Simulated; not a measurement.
# GaH3O2: molecular dynamics, part 2 of 2

Purpose: to follow the molecule's vibrations and see whether its bonds hold. The start is relaxed first. Runs: 150 steps of 0.5 fs under a Nosé-Hoover thermostat at 1000 K; 150 steps of 0.5 fs at constant energy, with velocities drawn for 700 K.

RKS PBE-D4/def2-SVP.

### Step 7. Run 2

150 steps of 0.5 fs at constant energy, with velocities drawn for 700 K, starting from the last frame of an earlier run, with new velocities.

Input file input.yaml:

```yaml
crystal:
  periodic: [false, false, false]
  atoms:
    - { symbol: Ga, position_ang: [0.042142, -0.174718, 0.176021] }
    - { symbol: H, position_ang: [-0.324592, 0.427297, 1.559668] }
    - { symbol: O, position_ang: [1.652633, -0.262104, -0.639916] }
    - { symbol: H, position_ang: [1.691084, -0.81589, -1.517733] }
    - { symbol: O, position_ang: [-1.241663, -0.562465, -1.069155] }
    - { symbol: H, position_ang: [-2.113473, -0.113677, -0.791428] }
basis:
  gaussian: { orbitals: def2-SVP }
hamiltonian:
  xc: pbe
  dispersion: d4
md:
  timestep: 0.5
  n_steps: 150
  ensemble: nve
  temperature: 700.0
  initial_velocities: maxwell_boltzmann
  seed: 296735
```

Started as:

```
$ dft run input.yaml --threads 1 --pin off --max-ram 2048MiB --backend cpu --events-out ev --progress --plain --runs-dir out
```

The program printed, shortened:

```text
Warning: RAYON_NUM_THREADS=1 ignored (pool sized by the plan → 1); use --threads N
[...]
Functional definition: PBE
[...]
815 factors; their error is unknown
[...]
mean field -56499.70716036 eV, -2076.3259412662 hartree, gradient 3.8e-5 eV, S^2 0.000000; 0 other end points of the search recorded, 0 dependent functions left out
[...]
reference -56499.70719735 eV, -2076.3259426255 hartree; 25, 25 occupied and 50, 50 virtual orbitals, 815 factors
md step     0: t =     0.00 fs  T =   700.0 K  F+E_penalty+E_count = -56499.78778607 eV  E_kin = 0.361928 eV  conserved = -56499.42585807 eV  (25 SCF iters)
[...]
md step    19: t =     9.50 fs  T =   708.8 K  F+E_penalty+E_count = -56499.79274191 eV  E_kin = 0.366490 eV  conserved = -56499.42625156 eV  (25 SCF iters, 3 dispersion substeps)
[...]
md step    38: t =    19.00 fs  T =   537.1 K  F+E_penalty+E_count = -56499.70463775 eV  E_kin = 0.277710 eV  conserved = -56499.42692816 eV  (25 SCF iters, 3 dispersion substeps)
[...]
md step    57: t =    28.50 fs  T =   382.8 K  F+E_penalty+E_count = -56499.62564759 eV  E_kin = 0.197906 eV  conserved = -56499.42774209 eV  (25 SCF iters, 3 dispersion substeps)
[...]
md step    74: t =    37.00 fs  T =   398.4 K  F+E_penalty+E_count = -56499.63288171 eV  E_kin = 0.205964 eV  conserved = -56499.42691759 eV  (25 SCF iters, 3 dispersion substeps)
md step    75: t =    37.50 fs  T =   461.8 K  F+E_penalty+E_count = -56499.66657219 eV  E_kin = 0.238779 eV  conserved = -56499.42779281 eV  (24 SCF iters, 3 dispersion substeps)
```

### Step 8. The log goes on: dynamics from the last frame of an earlier run

The log, continued, shortened:

```text
md step    76: t =    38.00 fs  T =   501.6 K  F+E_penalty+E_count = -56499.68781473 eV  E_kin = 0.259357 eV  conserved = -56499.42845768 eV  (25 SCF iters, 3 dispersion substeps)
[...]
md step    94: t =    47.00 fs  T =   712.4 K  F+E_penalty+E_count = -56499.79678971 eV  E_kin = 0.368337 eV  conserved = -56499.42845296 eV  (24 SCF iters, 3 dispersion substeps)
[...]
md step   112: t =    56.00 fs  T =   723.2 K  F+E_penalty+E_count = -56499.80228576 eV  E_kin = 0.373925 eV  conserved = -56499.42836115 eV  (24 SCF iters, 3 dispersion substeps)
[...]
md step   130: t =    65.00 fs  T =   586.4 K  F+E_penalty+E_count = -56499.73132354 eV  E_kin = 0.303210 eV  conserved = -56499.42811390 eV  (24 SCF iters, 3 dispersion substeps)
[...]
md step   149: t =    74.50 fs  T =   613.8 K  F+E_penalty+E_count = -56499.74592149 eV  E_kin = 0.317376 eV  conserved = -56499.42854583 eV  (25 SCF iters, 3 dispersion substeps)
[...]
md step   150: t =    75.00 fs  T =   586.9 K  F+E_penalty+E_count = -56499.73166684 eV  E_kin = 0.303466 eV  conserved = -56499.42820050 eV  (26 SCF iters, 3 dispersion substeps)
Total energy: -56499.73170345 eV, -2076.3268432082 hartree
Atom 0 at     0.047170    -0.185778     0.089845 Å, force     0.150124     0.655713     1.204875 eV/Å
Atom 1 at    -0.074001     0.387724     1.620176 Å, force    -0.086523    -0.409565    -0.670274 eV/Å
Atom 2 at     1.750370    -0.287563    -0.447119 Å, force     0.059017    -0.288056     0.472150 eV/Å
Atom 3 at     1.963165     0.139988    -1.280163 Å, force     0.058223     0.071271    -0.750474 eV/Å
Atom 4 at    -1.396962    -0.555569    -0.918533 Å, force     0.907801    -0.541564    -0.624822 eV/Å
Atom 5 at    -2.070318     0.029684    -0.579509 Å, force    -1.088643     0.512200     0.368545 eV/Å
Dipole moment:    -0.181637     0.305294    -0.066835 e Å
```

It took 6 min on 1 thread of Arm Neoverse N1, shared host; peak memory 0.13 GiB.

### Step 9. Frames and traces

One step in 11; energies are changes from step 0:

```csv
time (fs),T (K),potential energy change (meV/atom),total energy change (meV/atom)
0.0,700,0.0,0.00
5.5,824,-11.0,-0.30
11.0,863,-14.5,-0.45
16.5,626,6.2,-0.19
22.0,338,31.3,0.09
27.5,284,35.8,-0.05
33.0,439,22.0,-0.47
38.5,500,16.8,-0.44
44.0,499,17.2,-0.05
49.5,625,6.5,0.06
55.0,632,5.7,-0.18
60.5,673,1.9,-0.43
66.0,569,10.9,-0.34
71.5,443,22.1,-0.01
75.0,587,9.4,-0.39
```

time (fs), T (K) and a bar:
```
      0.0        700 #####################
      3.5        791 ##########################
      6.5        872 ##############################
     10.0        769 #########################
     13.0        645 ##################
     16.5        626 #################
     19.5        578 ###############
     23.0        354 ###
     26.0        309 #
     29.5        397 #####
     32.5        372 ####
     36.0        298 
     39.0        458 ########
     42.5        633 #################
     45.5        532 ############
     49.0        603 ################
     52.0        747 #######################
     55.5        688 ####################
     58.5        553 #############
     62.0        489 ##########
     65.0        586 ###############
     68.5        569 ##############
     71.5        443 ########
     75.0        587 ###############
```

### Step 10. Positions and forces

Extended XYZ, with forces in eV/Å:

```xyz
6
time_fs=9.5 T=709 dE=-0.0050
Ga    0.037   -0.173    0.155    0.587   -0.173   -0.469
H    -0.273    0.203    1.643    0.156    0.087   -0.013
O     1.697   -0.248   -0.622   -0.016   -1.795   -0.569
H     1.876   -1.102   -1.172   -0.654    1.959    1.119
O    -1.273   -0.527   -1.034   -1.548   -0.018    0.627
H    -2.188   -0.485   -0.599    1.475   -0.061   -0.694
6
time_fs=19.0 T=537 dE=0.0831
Ga    0.038   -0.173    0.128    0.647   -0.123    0.797
H    -0.089    0.021    1.714   -0.103    0.109   -0.430
O     1.720   -0.238   -0.574   -0.065   -1.787   -0.357
H     1.859   -1.210   -0.860   -0.191    1.856    0.283
O    -1.317   -0.495   -0.994   -1.145   -0.646    0.273
H    -2.111   -0.858   -0.502    0.855    0.592   -0.566
6
time_fs=28.0 T=333 dE=0.1890
Ga    0.047   -0.175    0.107   -0.100   -0.276    0.367
H    -0.011   -0.030    1.648   -0.276    0.229    0.383
O     1.724   -0.232   -0.519    0.667   -1.828   -0.730
H     1.905   -1.208   -0.763   -0.228    1.871    0.176
O    -1.371   -0.477   -0.964   -0.593   -0.799    0.305
H    -2.022   -1.052   -0.468    0.530    0.802   -0.502
6
time_fs=37.5 T=462 dE=0.1212
Ga    0.055   -0.180    0.092   -0.797   -0.211    1.087
H    -0.126    0.083    1.688    0.017    0.053   -0.639
O     1.740   -0.232   -0.471    0.940   -1.137   -0.750
H     2.049   -1.089   -0.897   -0.584    1.262    0.350
O    -1.423   -0.470   -0.941    0.249   -0.422    0.122
H    -2.035   -1.064   -0.446    0.175    0.456   -0.170
6
time_fs=47.0 T=712 dE=-0.0090
Ga    0.054   -0.187    0.086   -0.318   -0.135   -0.486
H    -0.248    0.278    1.507    0.092    0.217    0.714
O     1.780   -0.237   -0.435    0.001   -0.499   -0.498
H     2.052   -0.818   -1.188   -0.442    0.511    0.443
O    -1.448   -0.473   -0.924    0.800   -0.162   -0.349
H    -2.131   -0.910   -0.388   -0.133    0.067    0.176
6
time_fs=56.0 T=723 dE=-0.0145
Ga    0.050   -0.194    0.080   -0.012    0.897    0.976
H    -0.248    0.520    1.522    0.266   -0.509   -0.506
O     1.810   -0.250   -0.410   -0.851   -0.233   -1.183
H     1.854   -0.409   -1.396    0.123    0.054    0.952
O    -1.442   -0.489   -0.918    0.551   -0.297   -0.296
H    -2.188   -0.627   -0.308   -0.077    0.088    0.057
6
time_fs=65.5 T=597 dE=0.0510
Ga    0.045   -0.193    0.082    0.617    0.255   -0.028
H    -0.103    0.505    1.427   -0.222    0.128    0.863
O     1.798   -0.271   -0.414   -0.775    0.117   -0.670
H     1.771   -0.011   -1.363    0.408   -0.323    0.110
O    -1.419   -0.521   -0.917    0.626   -0.289   -0.486
H    -2.134   -0.241   -0.333   -0.654    0.113    0.210
6
time_fs=75.0 T=587 dE=0.0561
Ga    0.047   -0.186    0.090    0.150    0.656    1.205
H    -0.074    0.388    1.620   -0.086   -0.410   -0.670
O     1.750   -0.288   -0.447    0.059   -0.288    0.472
H     1.963    0.140   -1.280    0.058    0.071   -0.750
O    -1.397   -0.556   -0.918    0.908   -0.542   -0.625
H    -2.070    0.030   -0.580   -1.089    0.512    0.368
```

On run 2: The temperature starts at 700 K and averages 574 K in the second half, where it ranges from 368 to 804 K. The total energy strays from its start by at most 0.49 meV/atom, 1.0 % of the mean kinetic energy, which is good for a step of 0.5 fs. The bonding pattern survives the run.

### Step 11. What came out

The summary covers parts 1 to 2.

| quantity | value |
| --- | --- |
| relaxation of the start | 6 moves, 0.514 eV lower |
| run 1: length | 150 steps of 0.5 fs |
| run 1: temperature, first and last step | 1000 and 518 K |
| run 1: temperature, second half | mean 481 K, from 234 to 732 K |
| run 1: potential energy, second half | +46 meV/atom from this run's first step |
| run 1: largest change of the conserved energy | 0.87 meV/atom |
| run 1: bonds formed or broken | 0 |
| run 2: length | 150 steps of 0.5 fs |
| run 2: temperature, first and last step | 700 and 587 K |
| run 2: temperature, second half | mean 574 K, from 368 to 804 K |
| run 2: potential energy, second half | +11 meV/atom from this run's first step |
| run 2: largest change of the total energy | 0.49 meV/atom |
| run 2: bonds formed or broken | 0 |

Mean temperatures of the second halves: 481 K, 574 K. No bond formed or broke in any run. Averages from a run of 75 fs with 6 atoms are rough. The nuclei move classically, without zero-point motion, which matters most for hydrogen.
